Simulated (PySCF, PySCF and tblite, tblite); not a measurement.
**2-aminobenzaldehyde (C₇H₇NO): conformers and averaged spectra**

Which conformers does 2-aminobenzaldehyde (C₇H₇NO) (`Nc1ccccc1C=O`) populate, and what do their averaged NMR parameters look like?

Programs: PySCF 2.14.0 with density-fitted response routines of our own, and tblite 0.8.0. All values are computed, except where a source is named. Atoms count from 0 throughout.

## (1) The molecule as given

16 atoms, charge 0, multiplicity 1; geometry from: MMFF94s geometry.

Bonds of the start (Å): C1–C2 1.41, C1–C6 1.41, C2–C3 1.38, C2–H11 1.09, C3–C4 1.40, C3–H12 1.08, C4–C5 1.40, C4–H13 1.09, C5–C6 1.40, C5–H14 1.08, C6–C7 1.48, C7–H15 1.11, C7–O8 1.22, N0–C1 1.37, N0–H10 1.01, N0–H9 1.03.

## (2) GFN2-xTB relaxation, conformer 1

The job: settings as JSON, then the geometry in Å.

```
{"job": {"xc": "GFN2-xTB", "basis": "xTB", "kind": "relax"}, "charge": 0, "multiplicity": 1}
N     -1.500300     1.570300     0.315400
C     -0.408200     0.766200     0.096000
C      0.885700     1.323200     0.160700
C      2.020100     0.545400     0.000200
C      1.902100    -0.838300    -0.171700
C      0.634900    -1.425500    -0.217000
C     -0.507300    -0.628200    -0.070700
C     -1.815500    -1.317100    -0.111000
O     -2.893700    -0.740800    -0.063800
H     -2.434900     1.140200     0.223500
H     -1.447400     2.577600     0.296400
H      0.988300     2.392800     0.320100
H      2.999100     1.002000     0.056700
H      2.799200    -1.448900    -0.295100
H      0.558800    -2.490900    -0.354300
H     -1.788600    -2.419100    -0.196800
```

Started as:

```
$ OMP_NUM_THREADS=1 python ens_run.py task.json out
```

One launch serves the whole session.

Output:

```text
step      E/eV     max force
  0    -694.28655    1.543
  1    -694.34437    0.624
  2    -694.36074    0.349
  3    -694.37382    0.405
  4    -694.38312    0.278
  5    -694.38743    0.178
  6    -694.39069    0.133
  7    -694.39363    0.111
  8    -694.39487    0.065
  9    -694.39536    0.062
 10    -694.39577    0.067
 11    -694.39632    0.070
 12    -694.39686    0.054
 13    -694.39725    0.052
 14    -694.39757    0.045
 15    -694.39790    0.055
 16    -694.39822    0.049
 17    -694.39847    0.035
 18    -694.39847    0.035
 19    -694.39859    0.026
 20    -694.39876    0.028
 21    -694.39880    0.025
 22    -694.39887    0.023
 23    -694.39896    0.035
 24    -694.39902    0.031
 25    -694.39908    0.019
 26    -694.39913    0.024
 27    -694.39919    0.024
 28    -694.39927    0.029
 29    -694.39935    0.025
 30    -694.39941    0.018
 31    -694.39946    0.017
 32    -694.39950    0.020
 33    -694.39954    0.016
 34    -694.39957    0.013
 35    -694.39959    0.013
 36    -694.39962    0.010
 37    -694.39963    0.008
 38    -694.39964    0.007
 39    -694.39965    0.007
 40    -694.39966    0.006
 41    -694.39966    0.008
 42    -694.39967    0.006
 43    -694.39967    0.004
```


Relaxing gained 0.113 eV and moved the atoms by 0.05 Å on average (rms).

## (3) DFT optimisation, start 1: PBE0-D3(BJ)/def2-SVP

The job: settings as JSON, then the geometry in Å.

```
{"job": {"kind": "geom", "xc": "PBE0", "basis": "def2-SVP", "d3": "d3bj", "grid": 1, "maxiter": 40}, "charge": 0, "multiplicity": 1}
N     -1.496524     1.537311     0.245052
C     -0.400230     0.769045     0.112469
C      0.822619     1.143888     0.694833
C      1.939689     0.357867     0.557532
C      1.887859    -0.835457    -0.164447
C      0.704043    -1.222993    -0.742034
C     -0.455240    -0.444224    -0.622212
C     -1.677084    -0.888971    -1.249317
O     -2.588031    -0.185324    -1.649991
H     -2.399678     1.082531     0.208988
H     -1.414864     2.530353     0.362472
H      0.867350     2.066954     1.255397
H      2.869623     0.666184     1.012698
H      2.772906    -1.443936    -0.265057
H      0.648151    -2.144621    -1.304072
H     -1.747461    -1.988625    -1.356200
```

Output:

```text
step      E/eV     max force
  0    -10889.68339   1.1619
  1    -10889.87784   1.4293
  2    -10890.04901   0.9738
  3    -10890.09335   2.0171
  4    -10890.13854   1.5523
  5    -10889.93681   4.2516
  6    -10890.17716   0.7842
  7    -10890.17914   1.2236
  8    -10890.20352   0.5341
  9    -10890.19745   0.9971
 10    -10890.21160   0.1268
 11    -10890.21259   0.2756
 12    -10890.21345   0.1669
 13    -10890.21442   0.1017
 14    -10890.21503   0.0693
 15    -10890.21528   0.0772
 16    -10890.21540   0.0361
 17    -10890.21548   0.0522
 18    -10890.21554   0.0501
 19    -10890.21561   0.0372
 20    -10890.21566   0.0350
 21    -10890.21569   0.0193
```

Wall time 5.6 min (1 thread of Intel Xeon at 2.70GHz, shared host); peak memory 0.65 GiB.

Gain 0.532 eV; displacement 0.22 Å root mean square.

## (4) DFT optimisation, start 2: PBE0-D3(BJ)/def2-SVP

The job: settings as JSON, then the geometry in Å.

```
{"job": {"kind": "geom", "xc": "PBE0", "basis": "def2-SVP", "d3": "d3bj", "grid": 1, "maxiter": 40}, "charge": 0, "multiplicity": 1}
N     -1.724780     1.348997     0.342798
C     -0.524015     0.677626     0.144158
C      0.669594     1.389614     0.344919
C      1.919402     0.780563     0.195781
C      2.002011    -0.565288    -0.141904
C      0.833602    -1.302475    -0.317645
C     -0.422418    -0.691627    -0.163786
C     -1.621315    -1.544009    -0.326077
O     -1.589628    -2.760555    -0.171519
H     -2.610968     0.968680     0.044109
H     -1.706589     2.344386     0.530438
H      0.637455     2.442559     0.616327
H      2.826624     1.360328     0.347239
H      2.971104    -1.043642    -0.258377
H      0.901705    -2.360237    -0.565964
H     -2.564974    -1.045869    -0.591946
```

Output:

```text
step      E/eV     max force
  0    -10889.73244   2.0532
  1    -10889.83750   0.9279
  2    -10889.85474   0.2106
  3    -10889.84984   1.5254
  4    -10889.86396   0.1951
  5    -10889.86922   0.4686
  6    -10889.86949   0.5101
  7    -10889.87272   0.1928
  8    -10889.87469   0.1177
  9    -10889.87598   0.1413
 10    -10889.87725   0.1123
 11    -10889.87763   0.0932
 12    -10889.87759   0.0994
 13    -10889.87792   0.0678
 14    -10889.87796   0.0335
 15    -10889.87800   0.0133
```

Wall time 4 min (1 thread of Intel Xeon at 2.70GHz, shared host); peak memory 0.65 GiB.

Relaxing gained 0.146 eV and moved the atoms by 0.17 Å on average (rms).

## (5) Shieldings, conformer 1: PBE0/pcSseg-1 in chloroform

The job: settings as JSON, then the geometry in Å.

```
{"job": {"xc": "PBE0", "basis": "pcSseg-1", "solvent": "chloroform", "kind": "nmr", "pop": true}, "charge": 0, "multiplicity": 1}
N     -1.497494     1.572816     0.198900
C     -0.401940     0.794972     0.094421
C      0.836672     1.176150     0.659929
C      1.949979     0.363564     0.543828
C      1.895155    -0.863734    -0.135906
C      0.691758    -1.250780    -0.696118
C     -0.460461    -0.451525    -0.598099
C     -1.692819    -0.918626    -1.214313
O     -2.764627    -0.336358    -1.209365
H     -2.356592     1.240365    -0.233983
H     -1.454394     2.455801     0.682901
H      0.903960     2.127501     1.194101
H      2.891227     0.690038     0.994105
H      2.782081    -1.493706    -0.218560
H      0.612496    -2.200418    -1.234497
H     -1.601872    -1.906077    -1.731234
```

Output:

```text
coarse grid: 14096 points
cycle   1  E = -400.2641879697  dE =  1.643e+00  |g| = 7.580e-01  |ddm| = 4.048e+00
cycle   2  E = -399.9975363085  dE =  2.667e-01  |g| = 1.401e+00  |ddm| = 2.344e+00
cycle   3  E = -400.3742437194  dE = -3.767e-01  |g| = 1.638e-01  |ddm| = 1.794e+00
cycle   4  E = -400.3801087548  dE = -5.865e-03  |g| = 4.821e-02  |ddm| = 2.006e-01
cycle   5  E = -400.3805987268  dE = -4.900e-04  |g| = 1.430e-02  |ddm| = 5.360e-02
cycle   6  E = -400.3806460458  dE = -4.732e-05  |g| = 4.466e-03  |ddm| = 1.562e-02
cycle   7  E = -400.3806508335  dE = -4.788e-06  |g| = 1.516e-03  |ddm| = 5.361e-03
final grid: 138264 points
cycle   8  E = -400.4413451106  dE = -2.192e-05  |g| = 1.322e-02  |ddm| = 4.883e-02
cycle   9  E = -400.4412713258  dE =  7.378e-05  |g| = 2.383e-02  |ddm| = 3.474e-02
cycle  10  E = -400.4413807561  dE = -1.094e-04  |g| = 2.374e-03  |ddm| = 2.329e-02
cycle  11  E = -400.4413819187  dE = -1.163e-06  |g| = 3.282e-04  |ddm| = 2.191e-03
cycle  12  E = -400.4413819401  dE = -2.143e-08  |g| = 1.801e-04  |ddm| = 4.819e-04
cycle  13  E = -400.4413819484  dE = -8.316e-09  |g| = 3.711e-05  |ddm| = 1.991e-04
cycle  14  E = -400.4413819487  dE = -3.024e-10  |g| = 1.351e-05  |ddm| = 4.651e-05
converged SCF energy = -400.4413819487

GIAO shielding tensors (ppm)
atom      isotropic    diamagn.    paramagn.     s11        s22        s33       span
  0 N      173.001     320.773    -147.772     98.988    195.764    224.252    125.264
  1 C       29.025     248.389    -219.364    -43.092    -17.252    147.418    190.510
  2 C       66.383     253.782    -187.399    -19.195     59.612    158.733    177.928
  3 C       41.934     253.617    -211.683    -71.320     23.586    173.536    244.855
  4 C       65.905     253.779    -187.875    -33.729     56.287    175.156    208.885
  5 C       41.767     251.015    -209.248    -62.853     17.234    170.921    233.774
  6 C       65.118     264.063    -198.946      3.008     20.947    171.398    168.390
  7 C      -15.168     242.161    -257.329    -94.678    -30.015     79.187    173.865
  8 O     -231.326     402.365    -633.692   -737.253   -311.953    355.227   1092.479
  9 H       22.161      33.055     -10.893     11.246     22.535     32.703     21.458
 10 H       26.552      31.214      -4.662     20.359     25.252     34.046     13.686
 11 H       24.554      31.088      -6.535     21.011     24.688     27.963      6.952
 12 H       23.770      29.370      -5.599     20.933     23.881     26.497      5.563
 13 H       24.459      29.871      -5.412     21.460     25.565     26.351      4.891
 14 H       23.719      31.323      -7.604     21.489     23.497     26.171      4.682
 15 H       21.475      27.567      -6.093     18.116     22.206     24.102      5.986
```

Wall time 40 s (1 thread of Intel Xeon at 2.70GHz, shared host); peak memory 1 GiB.

Key values: HOMO -6.13 eV, LUMO -1.60 eV; dipole 2.84 D.

## (6) Single-point energy, conformer 1: PBE0/def2-SVPD in chloroform

The job, as its differences from that of step 5:

```diff
@@ -1,2 +1,2 @@
-{"job": {"xc": "PBE0", "basis": "pcSseg-1", "solvent": "chloroform", "kind": "nmr", "pop": true}, "charge": 0, "multiplicity": 1}
+{"job": {"xc": "PBE0", "basis": "def2-SVPD", "solvent": "chloroform", "kind": "sp"}, "charge": 0, "multiplicity": 1}
 N     -1.497494     1.572816     0.198900
```

Output:

```text
coarse grid: 14096 points
cycle   1  E = -400.0512580729  dE =  1.554e+00  |g| = 7.260e-01  |ddm| = 1.650e+01
cycle   2  E = -399.7789170215  dE =  2.723e-01  |g| = 1.379e+00  |ddm| = 4.566e+00
cycle   3  E = -400.1575014210  dE = -3.786e-01  |g| = 1.532e-01  |ddm| = 3.180e+00
cycle   4  E = -400.1627555137  dE = -5.254e-03  |g| = 4.987e-02  |ddm| = 8.268e-01
cycle   5  E = -400.1633191983  dE = -5.637e-04  |g| = 1.315e-02  |ddm| = 2.248e-01
cycle   6  E = -400.1633608948  dE = -4.170e-05  |g| = 4.221e-03  |ddm| = 4.090e-02
cycle   7  E = -400.1633653200  dE = -4.425e-06  |g| = 1.403e-03  |ddm| = 1.457e-02
final grid: 138264 points
cycle   8  E = -400.2228868146  dE = -2.885e-05  |g| = 1.239e-02  |ddm| = 3.883e-01
cycle   9  E = -400.2228160328  dE =  7.078e-05  |g| = 2.254e-02  |ddm| = 8.529e-02
cycle  10  E = -400.2229200478  dE = -1.040e-04  |g| = 2.201e-03  |ddm| = 5.152e-02
cycle  11  E = -400.2229211099  dE = -1.062e-06  |g| = 3.144e-04  |ddm| = 7.842e-03
cycle  12  E = -400.2229211293  dE = -1.945e-08  |g| = 1.761e-04  |ddm| = 1.321e-03
cycle  13  E = -400.2229211375  dE = -8.155e-09  |g| = 3.718e-05  |ddm| = 6.239e-04
cycle  14  E = -400.2229211378  dE = -3.153e-10  |g| = 1.418e-05  |ddm| = 2.165e-04
converged SCF energy = -400.2229211378
```

It took 30 s on 1 thread of Intel Xeon at 2.70GHz, shared host; peak memory 0.98 GiB.

Key values: HOMO -6.16 eV, LUMO -1.67 eV; dipole 3.07 D.

## (7) Shieldings, conformer 2: PBE0/pcSseg-1 in chloroform

The job: settings as JSON, then the geometry in Å.

```
{"job": {"xc": "PBE0", "basis": "pcSseg-1", "solvent": "chloroform", "kind": "nmr", "pop": false}, "charge": 0, "multiplicity": 1}
N     -1.715839     1.327574     0.349661
C     -0.519142     0.685163     0.175646
C      0.682162     1.404638     0.344384
C      1.912882     0.785910     0.202709
C      2.005285    -0.575939    -0.114574
C      0.836275    -1.295772    -0.280085
C     -0.426220    -0.695866    -0.136537
C     -1.610590    -1.548192    -0.305486
O     -1.581185    -2.719756    -0.602371
H     -2.559948     0.920119    -0.022290
H     -1.703461     2.336775     0.370470
H      0.630544     2.469066     0.589116
H      2.822122     1.377291     0.338754
H      2.979049    -1.055844    -0.226787
H      0.847086    -2.360792    -0.524203
H     -2.602210    -1.055323    -0.129858
```

Output:

```text
coarse grid: 14096 points
cycle   1  E = -400.2433291229  dE =  1.640e+00  |g| = 7.888e-01  |ddm| = 4.044e+00
cycle   2  E = -399.9281569618  dE =  3.152e-01  |g| = 1.498e+00  |ddm| = 2.917e+00
cycle   3  E = -400.3656095865  dE = -4.375e-01  |g| = 1.581e-01  |ddm| = 2.249e+00
cycle   4  E = -400.3710573707  dE = -5.448e-03  |g| = 5.173e-02  |ddm| = 2.105e-01
cycle   5  E = -400.3716379985  dE = -5.806e-04  |g| = 1.217e-02  |ddm| = 6.307e-02
cycle   6  E = -400.3716697295  dE = -3.173e-05  |g| = 4.309e-03  |ddm| = 1.299e-02
cycle   7  E = -400.3716739830  dE = -4.254e-06  |g| = 1.573e-03  |ddm| = 5.102e-03
final grid: 138264 points
cycle   8  E = -400.4326692798  dE = -2.146e-05  |g| = 1.210e-02  |ddm| = 4.932e-02
cycle   9  E = -400.4326100604  dE =  5.922e-05  |g| = 2.147e-02  |ddm| = 3.455e-02
cycle  10  E = -400.4326991015  dE = -8.904e-05  |g| = 2.341e-03  |ddm| = 2.380e-02
cycle  11  E = -400.4327002182  dE = -1.117e-06  |g| = 3.060e-04  |ddm| = 2.166e-03
cycle  12  E = -400.4327002370  dE = -1.884e-08  |g| = 1.662e-04  |ddm| = 4.589e-04
cycle  13  E = -400.4327002442  dE = -7.169e-09  |g| = 3.530e-05  |ddm| = 1.952e-04
cycle  14  E = -400.4327002445  dE = -2.789e-10  |g| = 1.153e-05  |ddm| = 4.368e-05
converged SCF energy = -400.4327002445

GIAO shielding tensors (ppm)
atom      isotropic    diamagn.    paramagn.     s11        s22        s33       span
  0 N      190.315     319.617    -129.301    145.140    187.838    237.968     92.828
  1 C       28.726     249.368    -220.642    -49.304    -14.595    150.078    199.381
  2 C       64.288     254.135    -189.847    -24.755     59.096    158.523    183.278
  3 C       41.160     253.457    -212.297    -73.292     24.126    172.646    245.938
  4 C       63.575     254.171    -190.596    -37.334     52.670    175.389    212.723
  5 C       50.031     249.716    -199.684    -58.909     23.981    185.022    243.931
  6 C       63.839     261.338    -197.499     -1.710     28.856    164.371    166.082
  7 C       -4.260     242.812    -247.071    -92.438    -21.467    101.127    193.565
  8 O     -255.043     399.532    -654.575   -825.803   -346.274    406.947   1232.750
  9 H       26.068      32.613      -6.545     18.191     24.931     35.082     16.891
 10 H       27.218      31.043      -3.825     20.665     25.741     35.246     14.581
 11 H       24.451      31.183      -6.732     21.050     24.252     28.053      7.004
 12 H       23.733      29.380      -5.647     21.023     23.694     26.483      5.460
 13 H       24.385      29.913      -5.527     21.234     25.464     26.458      5.224
 14 H       23.227      31.660      -8.433     19.447     23.589     26.644      7.197
 15 H       20.972      28.974      -8.002     16.791     21.817     24.308      7.517
```

It took 33 s on 1 thread of Intel Xeon at 2.70GHz, shared host; peak memory 1.2 GiB.

In short: HOMO -6.27 eV, LUMO -1.69 eV; dipole 5.50 D.

## (8) Single-point energy, conformer 2: PBE0/def2-SVPD in chloroform

The job, as its differences from that of step 7:

```diff
@@ -1,2 +1,2 @@
-{"job": {"xc": "PBE0", "basis": "pcSseg-1", "solvent": "chloroform", "kind": "nmr", "pop": false}, "charge": 0, "multiplicity": 1}
+{"job": {"xc": "PBE0", "basis": "def2-SVPD", "solvent": "chloroform", "kind": "sp"}, "charge": 0, "multiplicity": 1}
 N     -1.715839     1.327574     0.349661
```

Output:

```text
coarse grid: 14096 points
cycle   1  E = -400.0301542564  dE =  1.552e+00  |g| = 7.563e-01  |ddm| = 1.383e+01
cycle   2  E = -399.7016626119  dE =  3.285e-01  |g| = 1.486e+00  |ddm| = 4.815e+00
cycle   3  E = -400.1485021735  dE = -4.468e-01  |g| = 1.486e-01  |ddm| = 3.281e+00
cycle   4  E = -400.1534025981  dE = -4.900e-03  |g| = 5.338e-02  |ddm| = 7.161e-01
cycle   5  E = -400.1540648392  dE = -6.622e-04  |g| = 1.037e-02  |ddm| = 2.313e-01
cycle   6  E = -400.1540893500  dE = -2.451e-05  |g| = 3.854e-03  |ddm| = 3.970e-02
cycle   7  E = -400.1540928005  dE = -3.451e-06  |g| = 1.368e-03  |ddm| = 1.223e-02
final grid: 138264 points
cycle   8  E = -400.2139823582  dE = -2.568e-05  |g| = 1.109e-02  |ddm| = 2.714e-01
cycle   9  E = -400.2139273710  dE =  5.499e-05  |g| = 1.995e-02  |ddm| = 8.464e-02
cycle  10  E = -400.2140088568  dE = -8.149e-05  |g| = 2.171e-03  |ddm| = 4.229e-02
cycle  11  E = -400.2140098762  dE = -1.019e-06  |g| = 2.713e-04  |ddm| = 6.380e-03
cycle  12  E = -400.2140098907  dE = -1.451e-08  |g| = 1.548e-04  |ddm| = 1.374e-03
cycle  13  E = -400.2140098971  dE = -6.390e-09  |g| = 3.419e-05  |ddm| = 6.363e-04
cycle  14  E = -400.2140098973  dE = -2.752e-10  |g| = 1.248e-05  |ddm| = 1.426e-04
converged SCF energy = -400.2140098973
```

It took 31 s on 1 thread of Intel Xeon at 2.70GHz, shared host; peak memory 0.99 GiB.

In short: HOMO -6.31 eV, LUMO -1.81 eV; dipole 5.65 D.

## (9) Couplings, conformer 1: B3LYP/pcSseg-1+pcJ-1

The job: settings as JSON, then the geometry in Å.

```
{"job": {"xc": "B3LYP", "basis": {"default": "pcSseg-1", "H": "pcJ-1"}, "nuclei": ["H", "F", "P", "Si", "B"], "kind": "j"}, "charge": 0, "multiplicity": 1}
N     -1.497494     1.572816     0.198900
C     -0.401940     0.794972     0.094421
C      0.836672     1.176150     0.659929
C      1.949979     0.363564     0.543828
C      1.895155    -0.863734    -0.135906
C      0.691758    -1.250780    -0.696118
C     -0.460461    -0.451525    -0.598099
C     -1.692819    -0.918626    -1.214313
O     -2.764627    -0.336358    -1.209365
H     -2.356592     1.240365    -0.233983
H     -1.454394     2.455801     0.682901
H      0.903960     2.127501     1.194101
H      2.891227     0.690038     0.994105
H      2.782081    -1.493706    -0.218560
H      0.612496    -2.200418    -1.234497
H     -1.601872    -1.906077    -1.731234
```

Output:

```text
coarse grid: 14096 points
cycle   1  E = -400.6903187763  dE =  1.578e+00  |g| = 8.529e-01  |ddm| = 3.893e+00
cycle   2  E = -400.1950141332  dE =  4.953e-01  |g| = 1.776e+00  |ddm| = 3.229e+00
cycle   3  E = -400.8224404826  dE = -6.274e-01  |g| = 2.572e-01  |ddm| = 2.678e+00
cycle   4  E = -400.8370505572  dE = -1.461e-02  |g| = 7.731e-02  |ddm| = 3.308e-01
cycle   5  E = -400.8382625584  dE = -1.212e-03  |g| = 3.029e-02  |ddm| = 9.001e-02
cycle   6  E = -400.8384775292  dE = -2.150e-04  |g| = 9.952e-03  |ddm| = 3.544e-02
cycle   7  E = -400.8385037353  dE = -2.621e-05  |g| = 3.154e-03  |ddm| = 1.318e-02
cycle   8  E = -400.8385061900  dE = -2.455e-06  |g| = 6.452e-04  |ddm| = 3.454e-03
final grid: 138264 points
cycle   9  E = -400.9178739002  dE = -3.765e-05  |g| = 7.681e-03  |ddm| = 4.122e-02
cycle  10  E = -400.9178477814  dE =  2.612e-05  |g| = 1.377e-02  |ddm| = 1.871e-02
cycle  11  E = -400.9178859137  dE = -3.813e-05  |g| = 2.597e-03  |ddm| = 1.454e-02
cycle  12  E = -400.9178872095  dE = -1.296e-06  |g| = 2.826e-04  |ddm| = 2.620e-03
cycle  13  E = -400.9178872191  dE = -9.593e-09  |g| = 2.050e-04  |ddm| = 4.519e-04
cycle  14  E = -400.9178872300  dE = -1.087e-08  |g| = 4.200e-05  |ddm| = 2.332e-04
cycle  15  E = -400.9178872304  dE = -4.035e-10  |g| = 1.639e-05  |ddm| = 5.510e-05
converged SCF energy = -400.9178872304

Indirect spin-spin couplings (Hz)
  i      j    bonds     total        FC       PSO       DSO        SD
  9 H   10 H    2      9.168     9.051     5.706    -5.589         -
  9 H   12 H    5      0.276     0.509     1.248    -1.481         -
  9 H   14 H    5     -0.182     0.031     0.910    -1.123         -
  9 H   15 H    5     -0.564    -0.221     1.173    -1.516         -
 10 H   11 H    4      0.269     0.031    -1.471     1.709         -
 10 H   14 H    5      0.531     0.807     1.328    -1.604         -
 11 H   12 H    3      9.259     9.494     0.032    -0.267         -
 11 H   13 H    4      0.519     0.834     1.445    -1.760         -
 11 H   14 H    5      0.248     0.559     1.471    -1.782         -
 11 H   15 H    5      0.483     0.712     1.136    -1.366         -
 12 H   13 H    3      7.919     8.118     0.212    -0.412         -
 12 H   14 H    4      1.113     1.423     1.482    -1.791         -
 12 H   15 H    6     -0.192     0.002     0.908    -1.102         -
 13 H   14 H    3      8.628     8.865     0.128    -0.365         -
```

It took 46 s on 1 thread of Intel Xeon at 2.70GHz, shared host; peak memory 1.1 GiB.

Key values: HOMO -5.95 eV, LUMO -1.74 eV; dipole 2.39 D.

(Part 1 of 2 ends here.)
